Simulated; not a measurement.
# MnO3: a trial structure relaxed, part 2 of 4

Aim: relax MnO3 from this start, BiF3 (D0_3) type (Fm-3m, No. 225), and see where it ends.

DFT PBE, scalar-relativistic, plane waves, PAW. The steps go on from the part before.

### 3 Coarse relaxation (candidate A)

Input file input.yaml:

```yaml
crystal:
  lattice:
    - [0.0, 2.7311561733, 2.7311561733]
    - [2.7311561733, 0.0, 2.7311561733]
    - [2.7311561733, 2.7311561733, 0.0]
  atoms:
    - { symbol: Mn, position: [0.0, 0.0, 0.0], spin: 4.26 }
    - { symbol: O, position: [0.5, 0.5, 0.5], spin: -1.62 }
    - { symbol: O, position: [0.25, 0.25, 0.25], spin: -0.91 }
    - { symbol: O, position: [0.75, 0.75, 0.75], spin: -0.91 }
basis:
  ecutwfc: 420
kpoints:
  mp_grid: { grid: [6, 6, 6] }
hamiltonian:
  xc: pbe
scf:
  occupations: { method: gaussian, width: 0.1 }
  lower_state_search: "off"
output:
  forces: true
  stress: true
  eigenvalues: true
  populations: true
magnetization:
  spin_polarized: true
relax:
  adjacent_minimum: "off"
  f_tol: 0.04
  max_steps: 70
  cell: { stress_tol: 0.4 }
```

Launch:

```console
> dft run input.yaml --threads 1 --pin off --max-ram 2560MiB --backend cpu --events-out ev --progress --plain --runs-dir out
```

What it wrote:

```text
Warning: RAYON_NUM_THREADS=1 ignored (pool sized by the plan → 1); use --threads N
Engine: dft, aarch64-unknown-linux-gnu
Pseudopotentials: kind: paw
Pseudopotential: Mn, paw, valence charge 15, recommended cutoff 420 eV (normal), Mn.paw
Pseudopotential: O, paw, valence charge 6, recommended cutoff 420 eV (normal), O.paw
Functional definition: PBE
  parameter kappa = 0.804
  parameter beta = 0.06672455060314922
  exchange = pbe_x(kappa = kappa, mu = beta*pi^2/3)
  correlation = pbe_c(beta = beta)
Crystal: 4 atoms, lattice volume = 40.745 Å³
Basis set: ecut = 420 eV, 821 PW (Γ), exchange–correlation on 54×54×54 points (8 copies of the dense FFT grid, shifted against one another)
Bands: 25, of which v1, the nominal top of the filled ones, is band 17 counted from 1 (16 counted from 0)
Symmetry: 48 space group operations
Space group: Fm-3m (ITA 225), of the structure as read, at distance tolerance 3.4e-5 Å
Magnetic group: BNS 225.116 (UNI 1618), of the structure as read, at distance tolerance 3.4e-5 Å
k-points: 16 of 216
Non-local potential: Mn, projectors of the file, l = 0: 3, l = 1: 2, l = 2: 3, l = 3: 1
Non-local potential: O, projectors of the file, l = 0: 2, l = 1: 2, l = 2: 1
PAW form: soft (Blöchl's): semilocal exchange-correlation on the pseudo side does not see the compensation charge
PAW one-centre angular grid: Mn, 590 points (default); XC on 64 Gauss nodes
PAW one-centre angular grid: O, 110 points (default); XC on 64 Gauss nodes
Initial density: superposition of atomic densities (chi_scale 0.1, normalization cell, long waves kept (reshape's long-wave potential 0.00 eV rms))
Starting moments: Σ|m| = 7.7 μB on 4 of 4 sites
Initial wavefunctions: pseudopotential atomic-orbital guess
Functional: x = pbe(κ = 0.804, μ = 0.2195149727645171), c = pbe(β = 0.06672455060314922)
SCF iter   1: F=—  HF=-5608.835390 eV  |F-HF|=—  |Δ(HF+E_count)|=         —  Δρ=6.00e-1 (↑1.67e-1 ↓6.00e-1)  dr2=2.64e2  dr2_m=1.90e1  M=-1.300 μB ∫|m|=2.031 μB  β_m=0.30  ethr=3.10e-3  ⟨swp⟩=4.2  Hψ=2954  notcnv=0
preconditioner: auto → Kerker (q_TF=auto, 2.634 Å⁻¹)  [metal: Δε(μ)=0.023 eV  Ē_g=12.563 eV  σ=0.100 eV  W_gap=0.13  n_scr=14 (ndim 8)  ℏωp=29.1 eV  f_vac=0.000  D(μ)=4.33/eV (n_scr^D=58)]
spin=Collinear: Kerker preconditioning applied to the charge; magnetization (m = ρ↑ − ρ↓) channel mixes plain (no charge-response kernel on spin).
SCF iter   2: F=—  HF=-5609.602771 eV  |F-HF|=—  |Δ(HF+E_count)|=   7.67e-1  Δρ=4.50e-1 (↑4.50e-1 ↓1.80e-1)  dr2=1.60e2  dr2_m=7.05e0  M=1.000 μB ∫|m|=1.730 μB  β_m=0.30  ethr=3.10e-3  ⟨swp⟩=4.0  Hψ=2176  notcnv=0  defer=102
SCF iter   3: F=—  HF=-5592.348572 eV  |F-HF|=—  |Δ(HF+E_count)|=    1.73e1  Δρ=1.21e-1 (↑5.68e-2 ↓1.21e-1)  dr2=1.04e1  dr2_m=5.84e-1  M=1.000 μB ∫|m|=5.107 μB  β_m=1.00  ethr=3.10e-3  ⟨swp⟩=3.9  Hψ=1983  notcnv=0  defer=94
SCF iter   4: F=—  HF=-5591.918580 eV  |F-HF|=—  |Δ(HF+E_count)|=   4.30e-1  Δρ=6.56e-2 (↑6.56e-2 ↓3.45e-2)  dr2=9.47e-1  dr2_m=8.81e-1  M=1.000 μB ∫|m|=6.209 μB  β_m=1.00  ethr=3.10e-3  ⟨swp⟩=2.5  Hψ=1619  notcnv=0  defer=99
SCF iter   5: F=—  HF=-5592.056581 eV  |F-HF|=—  |Δ(HF+E_count)|=   1.38e-1  Δρ=3.71e-2 (↑3.71e-2 ↓1.03e-2)  dr2=4.16e-1  dr2_m=1.96e-1  M=1.000 μB ∫|m|=6.700 μB  β_m=1.00  ethr=2.87e-3  ⟨swp⟩=2.3  Hψ=1341  notcnv=0  defer=102
SCF iter   6: F=—  HF=-5592.275621 eV  |F-HF|=—  |Δ(HF+E_count)|=   2.19e-1  Δρ=2.93e-2 (↑2.93e-2 ↓6.51e-3)  dr2=5.06e-1  dr2_m=5.30e-2  M=1.000 μB ∫|m|=6.934 μB  β_m=0.30  ethr=1.26e-3  ⟨swp⟩=2.0  Hψ=888  notcnv=0  defer=102
Mixer restart at iter 6: flushing history
spin-set hold released at iteration 6 (site moments contracting): the magnetisation degrees of freedom join the quasi-Newton model from the next iteration; the mixer history was flushed
SCF iter   7: F=—  HF=-5592.443571 eV  |F-HF|=—  |Δ(HF+E_count)|=   1.68e-1  Δρ=1.50e-2 (↑4.62e-3 ↓1.50e-2)  dr2=1.34e-1  dr2_m=1.42e-2  M=1.000 μB ∫|m|=6.926 μB  β_m=0.36  ethr=1.26e-3  ⟨swp⟩=2.7  Hψ=1228  notcnv=0  defer=103
SCF iter   8: F=—  HF=-5592.567097 eV  |F-HF|=—  |Δ(HF+E_count)|=   1.24e-1  Δρ=1.53e-2 (↑1.53e-2 ↓5.93e-3)  dr2=4.10e-2  dr2_m=4.01e-2  M=1.000 μB ∫|m|=7.078 μB  β_m=0.27  ethr=4.06e-4  ⟨swp⟩=2.0  Hψ=1131  notcnv=0  defer=102
SCF iter   9: F=—  HF=-5592.646208 eV  |F-HF|=—  |Δ(HF+E_count)|=   7.91e-2  Δρ=8.23e-3 (↑8.23e-3 ↓7.39e-3)  dr2=2.25e-2  dr2_m=1.89e-2  M=1.000 μB ∫|m|=7.168 μB  β_m=0.49  ethr=1.24e-4  ⟨swp⟩=2.0  Hψ=1133  notcnv=0  defer=102
SCF iter  10: F=—  HF=-5592.682662 eV  |F-HF|=—  |Δ(HF+E_count)|=   3.65e-2  Δρ=6.79e-3 (↑6.79e-3 ↓1.77e-3)  dr2=1.19e-2  dr2_m=6.47e-3  M=1.000 μB ∫|m|=7.329 μB  β_m=0.60  ethr=6.83e-5  ⟨swp⟩=2.0  Hψ=1439  notcnv=0  defer=102
SCF iter  11: F=—  HF=-5592.685408 eV  |F-HF|=—  |Δ(HF+E_count)|=   2.75e-3  Δρ=1.58e-3 (↑1.58e-3 ↓1.17e-3)  dr2=5.93e-4  dr2_m=5.94e-4  M=1.000 μB ∫|m|=7.330 μB  β_m=0.80  ethr=3.61e-5  ⟨swp⟩=1.4  Hψ=855  notcnv=0  defer=102
SCF iter  12: F=—  HF=-5592.685635 eV  |F-HF|=—  |Δ(HF+E_count)|=   2.27e-4  Δρ=5.91e-4 (↑5.91e-4 ↓1.73e-4)  dr2=1.93e-4  dr2_m=3.60e-5  M=1.000 μB ∫|m|=7.350 μB  β_m=0.90  ethr=1.80e-6  ⟨swp⟩=2.2  Hψ=1044  notcnv=0  defer=102
SCF iter  13: F=—  HF=-5592.685617 eV  |F-HF|=—  |Δ(HF+E_count)|=   1.82e-5  Δρ=1.27e-4 (↑1.27e-4 ↓2.44e-5)  dr2=1.16e-5  dr2_m=1.22e-6  M=1.000 μB ∫|m|=7.352 μB  β_m=0.86  ethr=5.86e-7  ⟨swp⟩=1.0  Hψ=699  notcnv=0  defer=102
SCF iter  14: F=—  HF=-5592.685677 eV  |F-HF|=—  |Δ(HF+E_count)|=   6.03e-5  Δρ=3.51e-5 (↑3.51e-5 ↓1.38e-5)  dr2=4.22e-7  dr2_m=1.54e-7  M=1.000 μB ∫|m|=7.352 μB  β_m=0.93  ethr=3.51e-8  ⟨swp⟩=2.2  Hψ=1016  notcnv=0  defer=102
SCF iter  15: F=-5592.685677 eV  HF=-5592.685677 eV  |F-HF|=1.35e-8  |Δ(HF+E_count)|=   2.96e-8  Δρ=7.84e-6 (↑6.14e-6 ↓7.84e-6)  dr2=3.01e-8  dr2_m=7.76e-9  M=1.000 μB ∫|m|=7.352 μB  ethr=3.03e-10  ⟨swp⟩=8.3  Hψ=3583  notcnv=0
SCF 1 converged in 15 iterations: F = -5592.685677 eV  dr2 = 3.01e-8
relax step   1: F+E_penalty+E_count = -5592.68567719 eV  Δ(F+E_penalty+E_count) = +0.000e0 eV  max|allowed force component| = 8.294e-18 eV/Å  Δτ_max = 0.0000 Å  P = -16.776 GPa  Ω = 40.745 Å³  (15 SCF iters, dr2 threshold 1.00e-7 eV, accepted)
[... 24 lines left out ...]
relax step   2: F+E_penalty+E_count = -5593.06253365 eV  Δ(F+E_penalty+E_count) = -3.769e-1 eV  max|allowed force component| = 2.082e-17 eV/Å  Δτ_max = 0.0000 Å  P = -6.800 GPa  Ω = 36.217 Å³  energy of the carried Pulay correction = +2.770e-2 eV  (12 SCF iters, dr2 threshold 4.00e-7 eV, accepted)
[... 15 lines left out ...]
relax step   3: F+E_penalty+E_count = -5593.11606704 eV  Δ(F+E_penalty+E_count) = -5.353e-2 eV  max|allowed force component| = 4.626e-17 eV/Å  Δτ_max = 0.0000 Å  P = +2.874 GPa  Ω = 33.672 Å³  energy of the carried Pulay correction = +4.477e-2 eV  (9 SCF iters, dr2 threshold 4.00e-7 eV, accepted)
[... 13 lines left out ...]
relax step   4: F+E_penalty+E_count = -5593.11725717 eV  Δ(F+E_penalty+E_count) = -1.190e-3 eV  max|allowed force component| = 2.790e-17 eV/Å  Δτ_max = 0.0000 Å  P = -0.047 GPa  Ω = 34.336 Å³  energy of the carried Pulay correction = +4.021e-2 eV  (8 SCF iters, dr2 threshold 4.00e-7 eV, accepted)
[... 14 lines left out ...]
relax step   5: F+E_penalty+E_count = -5593.10097217 eV  Δ(F+E_penalty+E_count) = +1.629e-2 eV  max|allowed force component| = 4.077e-17 eV/Å  Δτ_max = 0.0000 Å  P = -1.034 GPa  Ω = 34.336 Å³  stress off target by 1.03e0 GPa  SCF on the basis re-selected at this cell (its energy is not comparable with the rows above)  (8 SCF iters)
[... 12 lines left out ...]
relax step   6: F+E_penalty+E_count = -5593.10328252 eV  Δ(F+E_penalty+E_count) = -2.310e-3 eV  max|allowed force component| = 4.106e-17 eV/Å  Δτ_max = 0.0000 Å  P = +0.023 GPa  Ω = 34.097 Å³  energy of the carried Pulay correction = +1.551e-3 eV  (6 SCF iters, dr2 threshold 4.00e-7 eV, accepted)
[... 11 lines left out ...]
relax step   7: F+E_penalty+E_count = -5593.10153925 eV  Δ(F+E_penalty+E_count) = +1.743e-3 eV  max|allowed force component| = 5.204e-17 eV/Å  Δτ_max = 0.0000 Å  P = -0.040 GPa  Ω = 34.097 Å³  stress off target by 3.96e-2 GPa  SCF on the basis re-selected at this cell (its energy is not comparable with the rows above)  (7 SCF iters)
basis re-selected at this cell: Δ(F+E_penalty+E_count) = +1.743e-3 eV, ΔP = -0.063 GPa vs the last step (what re-selecting the basis moved, of the pressure what is left beyond the Pulay correction that the steps carried, after the strain that the cell walked since its last selection, with what the two solves' SCF thresholds leave and, on support functions, any second-order correction that the steps lacked; it is no measure of the basis error at this ecutwfc). This SCF's stress stands 3.96e-2 GPa from its target on what of the cell is left free (relax.cell.stress_tol is 4.00e-1 GPa) and its largest allowed force component is 5.20e-17 eV/Å (relax.f_tol is 4.00e-2 eV/Å): within both
SCF converged after 7 iterations
Magnetization: 1.0000 μB (17.0000 up, 16.0000 down)
Absolute magnetization: 6.3820 μB (∫|ρ↑−ρ↓|, with the PAW one-centre terms)
Spin contamination: 2.2870 ħ² per cell (⟨S²⟩ above its minimum at these occupations)
Per-site moments (μB) at R_I (Å): [(3.3975001088678023, 0.9194233086900221), (-1.318581411902585, 0.9194233086900221), (-0.6577081208723261, 0.9194233086900221), (-0.657708120872326, 0.9194233086900221)]
Free energy (F): -5593.101539 eV
Harris-Foulkes:  -5593.101539 eV  (|F-HF|=2.19e-9)
Internal energy: -5593.091453 eV  (E = F + TS)
E sigma→0 (E₀):  -5593.096496 eV
Entropy (-TS):   -0.010087 eV (-2.522 meV/atom)
Fermi energy:    10.847472 eV
--- Per-component energies (eV) ---
  E_band       = -260.901814
  E_kinetic    = 810.822420
  E_local      = -2577.868905  (includes V_loc(G=0)·N_el)
  E_nonlocal   = 391.305701
  E_hartree    = 969.231849
  E_xc         = -329.412674
  E_vxc        = -420.528570  (∫ρ·V_xc dr)
  E_paw        = -1772.232552  (= ΣΔE_a)
  E_vpaw       = -403.104555  (= ΣTr[D̂ρ^β])
  E_aug_tail   = 0.006788  (compensation charges beyond the density's cutoff)
  E_ewald      = -3084.944082
  E_smearing   = -0.010087  (= −TS)
  E_closure    = -0.000000  (closes the sum)
  Σ components = -5593.101539   (vs F -5593.101539, Δ=0.00e0)
--- Forces (eV/Å), atoms counted from 1 ---
  atom   1  Mn    -0.00000000     0.00000000     0.00000000
  atom   2  O      0.00000000    -0.00000000     0.00000000
  atom   3  O      0.00000000    -0.00000000    -0.00000000
  atom   4  O     -0.00000000     0.00000000     0.00000000
  max |Σ_I F_I| component: 5.09e-17 eV/Å
--- Stress (GPa, compression-positive) ---
       -0.039641      -0.000000       0.000000
       -0.000000      -0.039641      -0.000000
        0.000000      -0.000000      -0.039641
  P = ⅓ Tr σ = -0.0396 GPa (-0.396 kbar)
--- Band table (eV; the first three rows and the last of 32) ---
  k-point 0 ↑: bands = ["-71.0146", "-39.6896", "-39.6896", "-39.6896", "-9.1749", "-4.9552", "-3.2783", "5.4273", "5.4273", "5.4273", "8.0728", "8.0728", "8.2263", "8.2263", "8.2263", "11.0746", "11.0746", "11.0746", "11.3600", "11.3600", "11.3600", "17.9833", "25.1324", "25.1324", "25.1324"]
  k-point 1 ↑: bands = ["-71.0144", "-39.6924", "-39.6900", "-39.6900", "-8.8925", "-5.1853", "-3.5435", "5.4685", "5.4685", "5.5919", "7.3744", "7.3744", "9.0622", "9.0622", "9.1489", "9.2937", "10.4096", "10.4096", "11.9222", "11.9222", "11.9496", "18.8861", "24.5761", "24.5761", "24.8886"]
  k-point 2 ↑: bands = ["-71.0141", "-39.6978", "-39.6908", "-39.6908", "-8.1196", "-5.8463", "-4.0653", "5.3897", "5.3897", "6.2551", "7.3718", "7.3718", "7.8951", "9.0916", "9.0916", "10.0565", "10.0565", "10.3202", "11.5983", "12.4767", "12.4767", "20.1556", "24.2486", "24.2486", "24.8139"]
  k-point 15 ↓: bands = ["-66.9497", "-35.7193", "-35.7143", "-35.7118", "-7.8817", "-7.6305", "-7.2372", "3.5094", "4.7523", "6.1388", "6.4332", "8.4910", "9.1455", "9.3644", "9.6379", "9.7610", "12.5039", "12.5589", "12.6366", "12.9098", "13.0850", "20.7933", "24.9763", "26.3574", "26.9658"]
--- Relaxed structure (5 steps of the walk, 5 accepted, 2 SCFs on fresh bases) ---
  F+E_penalty+E_count = -5593.10153925 eV   max|allowed force component| = 5.204e-17 eV/Å   (the final SCF, on the basis selected at the relaxed cell)
  cell:  # Å, volume = 34.0967 Å³
    - [2.993530928900669e-34, 2.5737177928310335, 2.5737177928310335]
    - [2.5737177928310335, -2.547684612192897e-35, 2.5737177928310335]
    - [2.5737177928310335, 2.5737177928310335, -1.0381820517024765e-33]
  atoms:
    - { symbol: Mn, position: [5.0349427722208954e-33, -5.509096276351407e-33, -1.8176955547094664e-33] }
    - { symbol: O, position: [0.5, 0.5, 0.5] }
    - { symbol: O, position: [0.25, 0.25, 0.25] }
    - { symbol: O, position: [0.75, 0.75, 0.75] }
--- Löwdin populations: 4 sites ---
  site symbol       q [e]    m [muB]
     0     Mn     13.5736     3.6948
     1      O      6.2796    -1.3745
     2      O      6.5154    -0.6773
     3      O      6.5154    -0.6773
  spilling = 0.003518 (of n_electrons = 33.000000)
```

Wall time 17 s (1 thread of Arm Neoverse V1, shared host); peak memory 0.31 GiB.

Step by step:

| step | energy from step 1 (eV/cell) | largest force component (eV/Å) | pressure (GPa) | volume (Å³) |
| --- | --- | --- | --- | --- |
| 1 | 0.0000 | 0.0000 | -16.78 | 40.74 |
| 2 | -0.3769 | 0.0000 | -6.80 | 36.22 |
| 3 | -0.4304 | 0.0000 | 2.87 | 33.67 |
| 4 | -0.4316 | 0.0000 | -0.05 | 34.34 |
| 5 | -0.4153 | 0.0000 | -1.03 | 34.34 |
| 6 | -0.4176 | 0.0000 | 0.02 | 34.10 |
| 7 | -0.4159 | 0.0000 | -0.04 | 34.10 |

Step 1 is the start. Steps 5, 7 each repeat the geometry before them on a plane-wave basis chosen anew, so the energy can jump there without any move.

Lengths and angles in the start's conventional setting:

|  | before | after | change |
| --- | --- | --- | --- |
| a (Å) | 5.462 | 5.147 | -5.8 % |
| b (Å) | 5.462 | 5.147 | -5.8 % |
| c (Å) | 5.462 | 5.147 | -5.8 % |
| volume (Å³/atom) | 10.19 | 8.52 | -16.3 % |
| shortest distance (Å) | 2.365 | 2.229 | -5.8 % |
| space group (0.01 Å) | Fm-3m | Fm-3m | same |

The run keeps the 48 symmetry operations of the start, so it could not have lowered the symmetry.

By site:

| atom | moment in the atom's sphere (μB) | Löwdin electrons |
| --- | --- | --- |
| Mn1 | 3.40 | 13.57 |
| O2 | -1.32 | 6.28 |
| O3 | -0.66 | 6.52 |
| O4 | -0.66 | 6.52 |

[end of part 2 of 4]
